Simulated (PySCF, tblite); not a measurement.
# C₅H₁₄AsB: geometry, infrared bands and NMR shifts

What infrared bands and NMR shifts should C₅H₁₄AsB (`CC1([BH2-][AsH3+])CCC1`) show?

Computed with tblite 0.8.0 and PySCF 2.14.0, with density-fitted response routines of our own, on a single molecule in the gas phase. Atoms are numbered from 0 throughout.

## Step 1: Starting geometry

21 atoms, charge 0, multiplicity 1; geometry from: force field or distance geometry start.

Bonds of the start (Å): C0–C1 1.52, C1–B2 1.60, B2–As3 2.03, C1–C4 1.51, C4–C5 1.53, C5–C6 1.52, C6–C1 1.52, C0–H7 1.11, C0–H8 1.11, C0–H9 1.11, B2–H10 1.20, B2–H11 1.20, As3–H12 1.57, As3–H13 1.56, As3–H14 1.58, C4–H15 1.11, C4–H16 1.10, C5–H17 1.11, C5–H18 1.10, C6–H19 1.11, C6–H20 1.09.

## Step 2: Optimising the geometry with GFN2-xTB

Job settings and geometry (Å):

```
{"job": {"kind": "relax", "xc": "GFN2-xTB", "basis": "xTB"}, "charge": 0, "multiplicity": 1}
C     -0.722300    -1.015000    -1.490700
C     -0.170000    -0.314600    -0.264200
B      1.398500    -0.561000    -0.105500
As     2.277200     0.679300     1.244000
C     -1.019100    -0.553600     0.966700
C     -1.904100     0.574700     0.423900
C     -0.616400     1.139500    -0.158600
H     -0.697200    -0.247100    -2.298200
H     -1.733800    -1.432600    -1.319400
H     -0.029000    -1.860800    -1.676100
H      1.595000    -1.718700     0.124400
H      1.870000    -0.375700    -1.191200
H      3.822500     0.435600     1.175300
H      2.017100     2.166900     0.858900
H      1.735500     0.340000     2.691900
H     -1.593800    -1.508300     0.964100
H     -0.554300    -0.340100     1.942000
H     -2.603600     0.123300    -0.310100
H     -2.397700     1.187300     1.194300
H      0.000600     1.742000     0.545200
H     -0.684000     1.556000    -1.162200
```

On the command line:

```sh
$ OMP_NUM_THREADS=1 python probes_run.py task.json out
```

This one command runs all jobs of the session in turn.

Output:

```text
step      E/eV     max force
  0    -581.11406    2.508
  1    -581.46085    1.398
  2    -581.88008    1.364
  3    -582.12734    1.240
  4    -582.24417    0.705
  5    -582.32218    0.819
  6    -582.37367    0.540
  7    -582.40433    0.359
  8    -582.42871    0.296
  9    -582.45028    0.361
 10    -582.47326    0.401
 11    -582.49657    0.394
 12    -582.51417    0.260
 13    -582.52444    0.223
 14    -582.53167    0.202
 15    -582.53835    0.208
 16    -582.54527    0.211
 17    -582.55286    0.192
 18    -582.56152    0.223
 19    -582.57141    0.227
 20    -582.58107    0.199
 21    -582.58820    0.160
 22    -582.59312    0.162
 23    -582.59804    0.196
 24    -582.60439    0.173
 25    -582.61247    0.192
 26    -582.62139    0.223
 27    -582.63056    0.255
 28    -582.63995    0.250
 29    -582.64850    0.198
 30    -582.65544    0.157
 31    -582.66069    0.138
 32    -582.66469    0.148
 33    -582.66828    0.172
 34    -582.67200    0.169
 35    -582.67564    0.134
 36    -582.67890    0.141
 37    -582.68157    0.106
 38    -582.68304    0.160
 39    -582.68553    0.107
 40    -582.68799    0.112
 41    -582.69127    0.154
 42    -582.69478    0.171
 43    -582.69859    0.138
 44    -582.70136    0.093
 45    -582.70318    0.084
 46    -582.70469    0.082
 47    -582.70613    0.078
 48    -582.70750    0.087
 49    -582.70875    0.079
 50    -582.70979    0.090
 51    -582.71084    0.075
 52    -582.71196    0.069
 53    -582.71308    0.061
 54    -582.71364    0.046
 55    -582.71413    0.042
 56    -582.71452    0.048
 57    -582.71505    0.063
 58    -582.71568    0.066
 59    -582.71639    0.056
 60    -582.71707    0.068
 61    -582.71780    0.088
 62    -582.71864    0.081
 63    -582.71961    0.070
 64    -582.72057    0.077
 65    -582.72137    0.069
 66    -582.72198    0.056
 67    -582.72247    0.043
 68    -582.72291    0.044
 69    -582.72329    0.042
 70    -582.72363    0.044
 71    -582.72393    0.043
 72    -582.72424    0.042
 73    -582.72460    0.039
 74    -582.72506    0.065
 75    -582.72563    0.072
 76    -582.72623    0.059
 77    -582.72678    0.056
 78    -582.72725    0.042
 79    -582.72773    0.042
 80    -582.72814    0.037
 81    -582.72856    0.052
 82    -582.72905    0.053
 83    -582.72958    0.045
 84    -582.73010    0.050
 85    -582.73067    0.067
 86    -582.73153    0.096
 87    -582.73317    0.137
 88    -582.73564    0.176
 89    -582.73746    0.179
 90    -582.73922    0.191
 91    -582.74478    0.109
 92    -582.74767    0.103
 93    -582.75628    0.204
 94    -582.76304    0.231
 95    -582.77236    0.209
 96    -582.77689    0.179
 97    -582.77823    0.238
 98    -582.78187    0.110
 99    -582.78380    0.105
100    -582.78649    0.102
101    -582.78944    0.109
102    -582.79074    0.097
103    -582.79213    0.081
104    -582.79337    0.080
105    -582.79460    0.071
106    -582.79585    0.065
107    -582.79692    0.091
108    -582.79796    0.085
109    -582.79908    0.079
110    -582.80050    0.093
111    -582.80246    0.115
112    -582.80474    0.127
113    -582.80683    0.098
114    -582.80825    0.075
115    -582.80911    0.069
116    -582.80986    0.070
117    -582.81066    0.073
118    -582.81159    0.074
119    -582.81244    0.047
120    -582.81314    0.059
121    -582.81380    0.063
122    -582.81452    0.058
123    -582.81522    0.048
124    -582.81586    0.055
125    -582.81648    0.062
126    -582.81713    0.054
127    -582.81783    0.056
128    -582.81847    0.060
129    -582.81896    0.050
130    -582.81935    0.048
131    -582.81970    0.043
132    -582.81994    0.029
133    -582.82007    0.026
134    -582.82017    0.029
135    -582.82030    0.032
136    -582.82049    0.039
137    -582.82071    0.034
138    -582.82089    0.035
139    -582.82102    0.028
140    -582.82115    0.025
141    -582.82130    0.026
142    -582.82147    0.027
143    -582.82160    0.027
144    -582.82168    0.020
145    -582.82175    0.015
146    -582.82181    0.015
147    -582.82187    0.013
148    -582.82191    0.011
149    -582.82194    0.011
150    -582.82196    0.011
151    -582.82199    0.014
152    -582.82202    0.013
153    -582.82203    0.009
```

Step by step: (not every step is listed)

| step | energy from step 0 (eV) | largest force (eV/Å) |
| --- | --- | --- |
| 0 | 0.0000 | 2.5075 |
| 1 | -0.3468 | 1.3982 |
| 2 | -0.7660 | 1.3641 |
| 3 | -1.0133 | 1.2401 |
| 4 | -1.1301 | 0.7050 |
| 5 | -1.2081 | 0.8193 |
| 6 | -1.2596 | 0.5398 |
| 7 | -1.2903 | 0.3590 |
| 8 | -1.3147 | 0.2962 |
| 22 | -1.4791 | 0.1619 |
| 36 | -1.5648 | 0.1408 |
| 50 | -1.5957 | 0.0904 |
| 64 | -1.6065 | 0.0773 |
| 78 | -1.6132 | 0.0420 |
| 92 | -1.6336 | 0.1026 |
| 106 | -1.6818 | 0.0645 |
| 120 | -1.6991 | 0.0587 |
| 134 | -1.7061 | 0.0286 |
| 148 | -1.7079 | 0.0107 |
| 149 | -1.7079 | 0.0106 |
| 150 | -1.7079 | 0.0107 |
| 151 | -1.7079 | 0.0141 |
| 152 | -1.7080 | 0.0127 |
| 153 | -1.7080 | 0.0094 |

Close pairs (by a distance rule), those that changed most:

| bond | before (Å) | after (Å) | change (Å) |
| --- | --- | --- | --- |
| As3–H14 | 1.583 | 1.487 | -0.096 |
| As3–H12 | 1.566 | 1.481 | -0.085 |
| B2–As3 | 2.033 | 2.107 | +0.074 |
| As3–H13 | 1.558 | 1.486 | -0.072 |
| C1–C4 | 1.514 | 1.548 | +0.034 |
| C1–B2 | 1.596 | 1.623 | +0.028 |
| C0–H7 | 1.115 | 1.088 | -0.027 |
| C4–H15 | 1.114 | 1.089 | -0.025 |

The next job starts from the end point, and lists it.

## Step 3: Harmonic vibrations with GFN2-xTB

Job settings and geometry (Å):

```
{"job": {"kind": "ir", "xc": "GFN2-xTB", "basis": "xTB"}, "charge": 0, "multiplicity": 1}
C     -0.661535    -1.248295    -1.694431
C     -0.226245    -0.414326    -0.494107
B      1.379777    -0.496956    -0.273659
As     1.886197     0.682660     1.397145
C     -1.056104    -0.691328     0.783262
C     -1.371874     0.803609     0.894349
C     -0.796754     1.024566    -0.508169
H     -0.169704    -0.892681    -2.597156
H     -1.739970    -1.192274    -1.842680
H     -0.387809    -2.290518    -1.547392
H      1.789832    -1.566996     0.062190
H      2.038990     0.022276    -1.123904
H      3.331574     0.711487     1.717989
H      1.750030     2.159326     1.497284
H      1.489216     0.460942     2.812997
H     -1.939609    -1.301784     0.601891
H     -0.495022    -1.120969     1.621862
H     -2.421399     1.062401     1.026809
H     -0.789773     1.306144     1.680662
H     -0.052321     1.824674    -0.596720
H     -1.566418     1.174987    -1.263988
```

Output:

```text
mode    cm-1     km/mol
  1     114.1      3.83
  2     134.8      5.60
  3     174.1      0.44
  4     196.4      0.13
  5     202.5      1.07
  6     212.4      0.22
  7     228.5      0.20
  8     293.9      3.03
  9     300.9      0.12
 10     367.9      0.03
 11     393.7      7.00
 12     461.5     12.84
 13     620.7      0.51
 14     720.8      1.36
 15     745.7      0.98
 16     830.6      0.03
 17     845.4     11.84
 18     888.9     23.27
 19     903.8    567.67
 20     922.7     32.04
 21     958.4      8.44
 22     976.6     27.21
 23     993.8     13.52
 24    1015.2     73.50
 25    1030.2     55.46
 26    1039.1      0.26
 27    1042.4      2.87
 28    1045.3      5.22
 29    1164.4      2.15
 30    1166.9     18.46
 31    1174.0     21.11
 32    1180.9      0.06
 33    1188.9     14.35
 34    1237.0      0.04
 35    1242.5      0.74
 36    1255.4      0.09
 37    1272.5      2.98
 38    1405.8      0.55
 39    1460.2      0.12
 40    1464.3      1.16
 41    1480.7      0.72
 42    1504.1      1.20
 43    1505.5      1.80
 44    2006.1    541.79
 45    2012.8    473.24
 46    2060.4    426.69
 47    2396.4    162.21
 48    2410.2    136.71
 49    2853.2     56.06
 50    2889.3     76.27
 51    2894.9    129.35
 52    2986.1     22.49
 53    2992.8     30.01
 54    2994.7     16.56
 55    3002.2    143.36
 56    3028.7     48.23
 57    3034.8     34.71
```

Which atoms move in the most intense modes:

| cm⁻¹ | km/mol | atoms |
| --- | --- | --- |
| 904 | 567.7 | H13 24 %, H14 24 %, H12 19 %, H11 11 % |
| 2006 | 541.8 | H14 95 % |
| 2013 | 473.2 | H13 95 % |
| 2060 | 426.7 | H12 98 % |
| 2396 | 162.2 | H11 61 %, H10 29 % |
| 2410 | 136.7 | H10 64 %, H11 32 % |
| 2895 | 129.3 | H19 63 %, H16 24 % |
| 3002 | 143.4 | H17 34 %, H15 24 %, H20 22 %, H8 12 % |

## Step 4: NMR shieldings: PBE0/pcSseg-1

The job, as its differences from that of step 3:

```diff
@@ -1,2 +1,2 @@
-{"job": {"kind": "ir", "xc": "GFN2-xTB", "basis": "xTB"}, "charge": 0, "multiplicity": 1}
+{"job": {"kind": "nmr", "xc": "PBE0", "basis": "pcSseg-1"}, "charge": 0, "multiplicity": 1}
 C     -0.661535    -1.248295    -1.694431
```

Method: GIAO PBE0/pcSseg-1 NMR shielding, non-relativistic, gas phase.

Output:

```text
coarse grid: 73024 points
cycle   1  E = -2458.7012458742  dE = -1.109e-01  |g| = 8.753e-01  |ddm| = 4.047e+00
cycle   2  E = -2458.6512224580  dE =  5.002e-02  |g| = 8.796e-01  |ddm| = 1.562e+00
cycle   3  E = -2458.7962839434  dE = -1.451e-01  |g| = 1.480e-01  |ddm| = 1.075e+00
cycle   4  E = -2458.8012747941  dE = -4.991e-03  |g| = 5.397e-02  |ddm| = 1.991e-01
cycle   5  E = -2458.8018508599  dE = -5.761e-04  |g| = 5.709e-03  |ddm| = 5.241e-02
cycle   6  E = -2458.8018576985  dE = -6.839e-06  |g| = 1.445e-03  |ddm| = 7.979e-03
final grid: 155536 points
cycle   7  E = -2458.8018631363  dE =  3.304e-08  |g| = 1.689e-03  |ddm| = 4.656e-03
cycle   8  E = -2458.8018628528  dE =  2.835e-07  |g| = 2.079e-03  |ddm| = 4.622e-03
cycle   9  E = -2458.8018638633  dE = -1.011e-06  |g| = 9.571e-05  |ddm| = 2.396e-03
cycle  10  E = -2458.8018638651  dE = -1.821e-09  |g| = 2.495e-05  |ddm| = 1.226e-04
cycle  11  E = -2458.8018638653  dE = -1.687e-10  |g| = 4.078e-06  |ddm| = 2.887e-05
converged SCF energy = -2458.8018638653

GIAO shielding tensors (ppm)
atom      isotropic    diamagn.    paramagn.     s11        s22        s33       span
  0 C      154.584     243.322     -88.738    135.245    144.585    183.923     48.678
  1 C      161.423     247.952     -86.530    143.235    166.961    174.071     30.836
  2 B      119.149     184.711     -65.562     99.422    123.131    134.893     35.471
  3 As    1748.619    2877.487   -1128.868   1698.297   1720.931   1826.628    128.330
  4 C      150.084     250.047     -99.963    128.143    145.246    176.862     48.719
  5 C      171.255     253.215     -81.960    162.154    170.202    181.409     19.255
  6 C      150.231     249.617     -99.386    128.544    145.278    176.871     48.327
  7 H       30.479      29.410       1.069     25.819     28.493     37.125     11.305
  8 H       30.528      30.403       0.125     26.445     28.979     36.160      9.715
  9 H       30.488      29.376       1.112     25.826     28.500     37.138     11.311
 10 H       29.376      29.151       0.226     24.336     29.967     33.826      9.491
 11 H       29.385      29.103       0.282     24.293     29.938     33.923      9.629
 12 H       28.263      28.233       0.030     21.147     21.467     42.174     21.027
 13 H       27.957      29.673      -1.716     20.786     22.483     40.602     19.816
 14 H       27.945      29.553      -1.608     20.750     22.463     40.622     19.872
 15 H       29.814      32.334      -2.520     26.896     27.806     34.739      7.843
 16 H       29.956      32.544      -2.588     25.700     29.729     34.438      8.738
 17 H       29.722      30.702      -0.980     25.315     26.726     37.125     11.810
 18 H       30.436      33.137      -2.701     25.439     32.125     33.743      8.304
 19 H       29.936      32.557      -2.621     25.670     29.699     34.441      8.771
 20 H       29.818      32.364      -2.546     26.885     27.836     34.734      7.848
```

Run time: 1.7 min. Hardware: 1 thread of Arm Neoverse N1, shared host; peak memory 0.92 GiB.

The references, computed at this level on geometries of the same kind, shield at (ppm): 1H TMS 31.72, 13C TMS 186.9, 11B BF3·OEt2 100.1, 75As AsH3 1989. Their shielding less the atom's gives the shift. The references are single molecules in the gas phase. Shifts against hydride references such as AlH4− lie on their own scale. Atoms listed in one row are averaged.

| atoms | environment | σ (ppm) | δ (ppm) |
| --- | --- | --- | --- |
| C4, C6 | sp3 CH2 in a ring | 150.2 | 36.8 |
| C0 | methyl carbon | 154.6 | 32.3 |
| C1 | fully substituted sp3 carbon bonded to B | 161.4 | 25.5 |
| C5 | sp3 CH2 in a ring | 171.3 | 15.7 |
| H12, H13, H14 | hydrogen on an arsenic bonded to B | 28.05 | 3.66 |
| H10, H11 | hydrogen on a boron bonded to C, As | 29.38 | 2.34 |
| H17 | hydrogen on an sp3 CH2 in a ring | 29.72 | 2.00 |
| H15, H20 | hydrogen on an sp3 CH2 in a ring | 29.82 | 1.90 |
| H16, H19 | hydrogen on an sp3 CH2 in a ring | 29.95 | 1.77 |
| H18 | hydrogen on an sp3 CH2 in a ring | 30.44 | 1.28 |
| H7, H8, H9 | hydrogen on a methyl carbon | 30.50 | 1.22 |
| B2 | boron bonded to C, As, 2 H | 119.1 | -19.1 |
| As3 | arsenic bonded to B, 3 H | 1749 | 240 |

The run also stored atomic charges by several schemes (e):

| atoms | Mulliken | IAO | Hirshfeld | ESP fit |
| --- | --- | --- | --- | --- |
| C0 | -0.12 | -0.40 | -0.12 | -0.66 |
| C1 | -0.71 | -0.05 | -0.04 | 0.50 |
| B2 | 0.13 | -0.40 | -0.06 | 0.02 |
| As3 | -0.10 | 0.55 | 0.36 | 0.31 |
| C4, C6 | -0.07 | -0.26 | -0.08 | -0.38 |
| C5 | -0.28 | -0.26 | -0.08 | 0.14 |

Mayer bond orders: C0–C1 1.06, C1–B2 0.86, B2–As3 0.58, C1–C4 0.97, C4–C5 1.05, C5–C6 1.05, C6–C1 0.97.

Ring of atoms C1, C4, C5, C6: NICS(0) -1.2, NICS(1) -0.7, NICS(1)zz -1.2 ppm (means of both faces).

The two faces differ (NICS(1)zz 3.0 and -5.5 ppm).

The fields below are evaluated on a grid from the run's orbitals.

Frontier orbitals at PBE0/pcSseg-1, with the share of their density that lies nearest to each atom:

| orbital | energy (eV) | lies on |
| --- | --- | --- |
| HOMO | -7.29 | C1 27 %; B2 17 %; C4, C6 about 8 % each |
| LUMO | 0.01 | H13, H14 about 22 % each; As3 22 %; B2 9 % |

ELF in a plane through or near 9 of the atoms.

Ten even steps from ' ' (0.00) to '@' (1.00):
```
                                                        
                                                        
                            ..::                        
                          ::@@@@@@++                    
                    ::--..--@@@@@@%%                    
                  --@@@@%%**@@@@@@++                    
                  ::@@@@@@++..**==                      
                    --@@%%++--==..                      
            ..------..    ..::..      ..**##::          
          ..--::....==--  ..==++==::--@@@@@@@@          
        ..::--::##**::**::++::++++##**@@@@@@@@..        
      ::%%@@%%..++==++%%--%%@@++%%**====%%%%++          
      **@@@@@@@@++++**--==****======--++--..            
      --@@@@@@%%--..::----::::    --++==::              
        ..##**..    ..--====..      ....                
                        ....                            
                                                        
                                                        
                                                        
                                                        
```
The map spans 12.3 Å across and 10.7 Å up, centred on the molecule. Atoms in the plane (x, y in Å): C0 (2.1, -1.0), C1 (0.7, -0.3), B2 (-0.5, -1.4), As3 (-2.3, -0.4), C5 (0.1, 1.8), H8 (2.9, -0.2), H12 (-3.5, -1.3), H17 (0.6, 2.7), H18 (-1.0, 2.0).

On the surface of density 0.002 e/bohr³ the electrostatic potential runs from -0.92 to 1.17 V.

## Step 5: Results

```
                                                               quantity                                         value
                              strongest single infrared mode (GFN2-xTB)                          904 cm⁻¹, 568 km/mol
                                           zero-point energy (GFN2-xTB)                                107.1 kcal/mol
13C shifts against TMS (PBE0/pcSseg-1, means over atoms taken as alike)                    36.8, 32.3, 25.5, 15.7 ppm
 1H shifts against TMS (PBE0/pcSseg-1, means over atoms taken as alike)  3.66, 2.34, 2.00, 1.90, 1.77, 1.28, 1.22 ppm
                            11B shifts against BF3·OEt2 (PBE0/pcSseg-1)                                     -19.1 ppm
                               75As shifts against AsH3 (PBE0/pcSseg-1)                                       240 ppm
                                  surface potential, least and greatest                            -0.92 V and 1.17 V
```

Over 153 steps the energy fell by 1.708 eV; of the close pairs, As3–H14 changed most, 1.583 to 1.487 Å. No mode is imaginary among the 57: a minimum at this level. The strongest single mode, at 904 cm⁻¹, is spread over several atoms, H13, H14, H12, H11 among them. Unscaled tight-binding wavenumbers are off by several per cent, some by more. Its intensities can rank the bands wrongly. At PBE0/pcSseg-1: The largest span, 128 ppm, is at As3, where the paramagnetic term is -1129 ppm. Spin-orbit coupling is left out, which matters for shieldings and couplings at and beside the heavy atoms.
